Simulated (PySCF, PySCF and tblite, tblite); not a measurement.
# C5H9FO: conformers and averaged spectra, part 2 of 2

PySCF and tblite. Atoms count from 0. Earlier steps stand in the parts before.

### 10 Couplings, conformer 2: B3LYP/pcJ-1+pcSseg-1

What the job is given:

```
{"job": {"xc": "B3LYP", "basis": {"default": "pcSseg-1", "H": "pcJ-1", "F": "pcJ-1"}, "nuclei": ["H", "F", "P", "Si", "B"], "kind": "j"}, "charge": 0, "multiplicity": 1}
F     -1.293611    -1.199632    -0.951972
C     -0.757233    -0.923173     0.298737
C     -1.089499     0.514392     0.657366
C     -0.327546     1.473350    -0.246808
O      1.055256     1.232732    -0.201763
C      1.384203    -0.058638    -0.644930
C      0.745791    -1.127489     0.231332
H     -1.221509    -1.626637     1.011367
H     -0.804463     0.692000     1.707369
H     -2.175354     0.677621     0.571777
H     -0.481844     2.516472     0.065553
H     -0.702246     1.371814    -1.285283
H      1.054391    -0.201211    -1.693712
H      2.481094    -0.135299    -0.624202
H      0.966588    -2.133928    -0.157822
H      1.158386    -1.063431     1.251579
```

The program printed:

```text
coarse grid: 13184 points
cycle   1  E = -370.8253440116  dE =  8.267e-01  |g| = 7.529e-01  |ddm| = 3.054e+00
cycle   2  E = -370.7068645699  dE =  1.185e-01  |g| = 1.142e+00  |ddm| = 1.643e+00
cycle   3  E = -370.9238943781  dE = -2.170e-01  |g| = 1.080e-01  |ddm| = 1.125e+00
cycle   4  E = -370.9257855003  dE = -1.891e-03  |g| = 4.811e-02  |ddm| = 1.048e-01
cycle   5  E = -370.9262668275  dE = -4.813e-04  |g| = 8.894e-03  |ddm| = 4.011e-02
cycle   6  E = -370.9262780438  dE = -1.122e-05  |g| = 3.576e-03  |ddm| = 7.934e-03
cycle   7  E = -370.9262801411  dE = -2.097e-06  |g| = 4.555e-04  |ddm| = 2.520e-03
final grid: 127200 points
cycle   8  E = -370.9964023911  dE = -7.915e-05  |g| = 8.546e-03  |ddm| = 2.896e-02
cycle   9  E = -370.9963851234  dE =  1.727e-05  |g| = 1.321e-02  |ddm| = 1.472e-02
cycle  10  E = -370.9964163565  dE = -3.123e-05  |g| = 8.248e-04  |ddm| = 8.768e-03
cycle  11  E = -370.9964164700  dE = -1.135e-07  |g| = 3.557e-04  |ddm| = 1.066e-03
cycle  12  E = -370.9964164956  dE = -2.561e-08  |g| = 6.258e-05  |ddm| = 3.604e-04
cycle  13  E = -370.9964164961  dE = -5.058e-10  |g| = 3.164e-05  |ddm| = 6.367e-05
cycle  14  E = -370.9964164962  dE = -1.619e-10  |g| = 2.569e-06  |ddm| = 2.335e-05
converged SCF energy = -370.9964164962

Indirect spin-spin couplings (Hz)
  i      j    bonds     total        FC       PSO       DSO        SD
  0 F    7 H    2     55.365    51.220     8.461    -0.802    -3.514
  0 F    8 H    3     40.372    41.832     0.647    -1.900    -0.207
  0 F    9 H    3     10.728     9.341     1.641     0.187    -0.441
  0 F   10 H    4      0.745     0.990     1.191    -1.274    -0.163
  0 F   11 H    4      1.190     1.255    -1.167     1.228    -0.127
  0 F   12 H    4      1.193     1.259    -1.174     1.232    -0.125
  0 F   13 H    4      0.752     0.998     1.189    -1.273    -0.162
  0 F   14 H    3     10.785     9.404     1.634     0.191    -0.444
  0 F   15 H    3     40.395    41.855     0.650    -1.901    -0.209
  7 H    8 H    3      2.335     2.325    -0.155     0.166         -
  7 H    9 H    3      4.034     4.111     0.155    -0.232         -
  7 H   10 H    4      0.658     0.899     1.500    -1.741         -
  7 H   11 H    4     -0.903    -0.628     1.465    -1.740         -
  7 H   12 H    4     -0.904    -0.629     1.466    -1.741         -
  7 H   13 H    4      0.659     0.901     1.501    -1.742         -
  7 H   14 H    3      4.038     4.114     0.155    -0.232         -
  7 H   15 H    3      2.332     2.322    -0.153     0.163         -
  8 H    9 H    2    -15.297   -15.325     1.838    -1.810         -
  8 H   10 H    3      6.091     6.116     0.006    -0.031         -
  8 H   11 H    3     13.810    14.211     2.158    -2.558         -
  8 H   12 H    5     -0.335    -0.035     1.362    -1.662         -
  8 H   15 H    4      1.069     0.897    -1.175     1.347         -
  9 H   10 H    3      1.500     1.565     0.270    -0.336         -
  9 H   11 H    3      2.548     2.523    -0.125     0.151         -
  9 H   12 H    5     -0.266    -0.048     0.952    -1.170         -
  9 H   13 H    5      0.660     0.965     1.590    -1.895         -
  9 H   14 H    4      2.243     2.517     1.594    -1.868         -
 10 H   11 H    2    -13.024   -12.936     1.633    -1.721         -
 10 H   12 H    4     -0.709    -0.407     1.400    -1.702         -
 10 H   13 H    4      0.193     0.491     1.730    -2.028         -
 10 H   14 H    5      0.660     0.965     1.590    -1.895         -
 11 H   12 H    4      0.462     0.175    -1.763     2.049         -
 11 H   13 H    4     -0.708    -0.406     1.399    -1.702         -
 11 H   14 H    5     -0.266    -0.048     0.953    -1.172         -
 11 H   15 H    5     -0.335    -0.035     1.362    -1.662         -
 12 H   13 H    2    -13.017   -12.929     1.633    -1.721         -
 12 H   14 H    3      2.543     2.517    -0.125     0.150         -
 12 H   15 H    3     13.800    14.201     2.158    -2.559         -
 13 H   14 H    3      1.502     1.567     0.269    -0.335         -
 13 H   15 H    3      6.080     6.105     0.007    -0.032         -
 14 H   15 H    2    -15.293   -15.321     1.838    -1.810         -
```

Wall time 36 s (1 thread of Intel Xeon Platinum 8259CL at 2.50GHz, shared host); peak memory 1.1 GiB.

Key values: HOMO -7.05 eV, LUMO 0.99 eV; dipole 1.36 D.

### 11 The ensemble: properties at PBE0/pcSseg-1

What the job is given:

```
{"job": {"study": "conf", "smiles": "FC1CCOCC1", "search": {"seed": 1163, "n_embed": 90, "ff_keep": 14, "window": 4.0, "nmax": 7, "temps": [180, 230, 298.15, 330, 400], "t_ref": 298.15, "order": 0.0005, "geom": true}, "level": {"nmr": {"xc": "PBE0", "basis": "pcSseg-1"}, "sp": {"xc": "PBE0", "basis": "def2-TZVP"}, "j": {"xc": "B3LYP", "basis": {"default": "pcSseg-1", "H": "pcJ-1", "F": "pcJ-1"}, "nuclei": ["H", "F", "P", "Si", "B"], "top": 4}}, "kind": "conf"}, "charge": 0, "multiplicity": 1}
F     -1.124222     2.239121     0.174667
C     -0.577041     0.994306     0.400801
C      0.904073     1.009292     0.082013
C      1.471947    -0.400581     0.188330
O      0.780446    -1.302381    -0.632912
C     -0.578995    -1.391915    -0.302047
C     -1.283502    -0.048137    -0.441809
H     -0.721835     0.761963     1.473625
H      1.438522     1.696068     0.757266
H      1.034078     1.381276    -0.947419
H      1.436345    -0.741801     1.245399
H      2.525190    -0.422354    -0.126662
H     -1.024383    -2.138560    -0.975193
H     -0.695212    -1.771916     0.735796
H     -1.251104     0.275824    -1.494922
H     -2.341907    -0.131262    -0.148345
```

The program printed:

```text
conformer  sym    E(xTB)   E(DFT)   G(298.15 K)  weight  dipole/D
    1     Cs      0.000    0.000    0.000   0.6290    1.300
    2     Cs      0.487    0.251    0.313   0.3710    1.312

mean shielding (ppm) by class
class atoms           180 K      230 K   298.15 K      330 K      400 K
  0 F  0            375.245    375.994    376.612     376.81     377.13
  1 C  1             96.487     96.594     96.683     96.711     96.757
  2 C  2,6          149.245    149.323    149.387    149.408    149.441
  3 C  3,5            118.6    118.732     118.84    118.875    118.931
  4 O  4            288.926    288.995    289.052     289.07    289.099
  5 H  7             26.897     26.876     26.859     26.853     26.844
  6 H  8,15          29.647     29.652     29.656     29.657     29.659
  7 H  9,14           29.72     29.722     29.723     29.724     29.724
  8 H  10,13         28.013     27.991     27.974     27.968     27.959
  9 H  11,12         27.419     27.426     27.433     27.435     27.438
```

Run time: 2.6 min. Hardware: 1 thread of Intel Xeon Platinum 8259CL at 2.50GHz, shared host. This counts the runs that the step sums up.

The search (ETKDG and KDG, MMFF94s, GFN2-xTB) embedded 90 structures, kept 3 distinct ones after the force field and 3 after xTB; 2 were carried on (window 4.0 kcal/mol at the search's own energies). Energies: PBE0/def2-TZVP with D3(BJ).

The conformers at 298 K:

| no. | group | mirror pair | ΔE xTB | ΔE DFT | ΔG | weight (%) | μ (D) | A, B, C (GHz) |
| --- | --- | --- | --- | --- | --- | --- | --- | --- |
| 1 | Cs | no | 0.00 | 0.00 | 0.00 | 62.9 | 1.30 | 4.72, 2.24, 1.65 |
| 2 | Cs | no | 0.49 | 0.25 | 0.31 | 37.1 | 1.31 | 3.86, 2.71, 2.07 |

Energies in kcal/mol. ΔG holds xTB vibrations and rotation, symmetry numbers and mirror pairs.

Weights (%) by temperature:

| no. | 180 K | 230 K | 298 K | 330 K | 400 K |
| --- | --- | --- | --- | --- | --- |
| 1 | 70.1 | 66.1 | 62.9 | 61.9 | 60.2 |
| 2 | 29.9 | 33.9 | 37.1 | 38.1 | 39.8 |

How the weights hang on the way they are made:

| scheme | 1 | 2 | mean μ (D) |
| --- | --- | --- | --- |
| DFT free energy | 63 | 37 | 1.30 |
| DFT energy, symmetry counted | 60 | 40 | 1.30 |
| DFT energy alone | 60 | 40 | 1.30 |
| xTB energy, symmetry counted | 69 | 31 | 1.30 |
| xTB free energy | 72 | 28 | 1.30 |
| lowest conformer only | 100 | 0 | 1.30 |
| equal weights | 50 | 50 | 1.31 |
| conformers found from three starts alone | 100 | 0 | 1.30 |

Shifts against references run at the same level (13C TMS 184.4, 17O H2O 334.6, 1H TMS 31.27, 19F CFCl3 177.2 ppm of shielding), by class of atoms, at 298 K:

| atoms | environment | no. 1 | no. 2 | average |
| --- | --- | --- | --- | --- |
| C1 | sp3 CH bonded to F | 88.7 | 86.0 | 87.7 |
| C3, C5 | sp3 CH2 bonded to O | 66.8 | 63.5 | 65.6 |
| C2, C6 | sp3 CH2 in a ring | 35.8 | 33.8 | 35.0 |
| H7 | hydrogen on an sp3 CH bonded to F | 4.21 | 4.74 | 4.41 |
| H11, H12 | hydrogen on an sp3 CH2 bonded to O | 3.91 | 3.71 | 3.83 |
| H10, H13 | hydrogen on an sp3 CH2 bonded to O | 3.09 | 3.64 | 3.29 |
| H8, H15 | hydrogen on an sp3 CH2 in a ring | 1.66 | 1.53 | 1.61 |
| H9, H14 | hydrogen on an sp3 CH2 in a ring | 1.56 | 1.52 | 1.54 |
| F0 | fluorine on an sp3 carbon | -192.3 | -211.3 | -199.4 |
| O4 | ether oxygen | 46.2 | 44.4 | 45.5 |

Couplings (Hz, B3LYP/pcJ-1+pcSseg-1; one pair named for each class), from conformers that hold 100 % of the weight:

| pair | bonds | no. 1 | no. 2 | average |
| --- | --- | --- | --- | --- |
| F0–H7 | 2 | 57.3 | 55.4 | 56.6 |
| H8–H9 | 2 | -13.8 | -15.3 | -14.3 |
| H10–H11 | 2 | -13.5 | -13.0 | -13.3 |
| F0–H8 | 3 | 4.8 | 40.4 | 18.0 |
| F0–H9 | 3 | 10.3 | 10.8 | 10.4 |
| H9–H10 | 3 | 13.5 | 1.5 | 9.1 |
| H7–H9 | 3 | 11.6 | 4.0 | 8.8 |
| H8–H11 | 3 | 2.0 | 13.8 | 6.4 |
| H9–H11 | 3 | 5.7 | 2.5 | 4.5 |
| H7–H8 | 3 | 5.6 | 2.3 | 4.4 |
| H8–H10 | 3 | 2.3 | 6.1 | 3.7 |
| F0–H11 | 4 | 5.2 | 1.2 | 3.7 |
| H8–H15 | 4 | 2.0 | 1.1 | 1.7 |
| H7–H11 | 4 | -0.8 | -0.9 | -0.8 |
| H9–H14 | 4 | 0.0 | 2.2 | 0.8 |
| F0–H10 | 4 | -1.7 | 0.8 | -0.8 |
| H10–H12 | 4 | -0.7 | -0.7 | -0.7 |
| H11–H12 | 4 | 0.7 | 0.5 | 0.6 |

Effective distances for nuclear Overhauser effects, ⟨r⁻⁶⟩^(−1/6) over all pairs of two classes (Å): H8···H9 1.99; H10···H11 2.00; H7···H8 2.46; H8···H10 2.76; H9···H11 2.76; H7···H9 2.78; H7···H10 2.84; H8···H11 2.97.

### 12 Results

This closing draws on all 2 parts.

| quantity | value |
| --- | --- |
| conformers | 2; the first in weight is no. 1 (Cs), 63 % at 298 K |
| root-mean-square dipole | 1.30 D |
| averaged 13C shifts (PBE0/pcSseg-1) | 87.7, 65.6, 35.0 ppm |
| averaged 1H shifts (PBE0/pcSseg-1) | 4.41, 3.83, 3.29, 1.61, 1.54 ppm |
| averaged 19F shifts (PBE0/pcSseg-1) | -199.4 ppm |

Conformer 1 leads with 63 % at 298 K, and its share goes from 70 % at 180 K to 60 % at 400 K. Among conformers over 5 %, H10, H13 differ by 0.55 ppm, while the average moves by 0.05 ppm from 180 to 400 K. Among vicinal couplings, F0–H8 differs most between the conformers listed (4.8 for no. 1, 40.4 for no. 2; average 18.0 Hz).
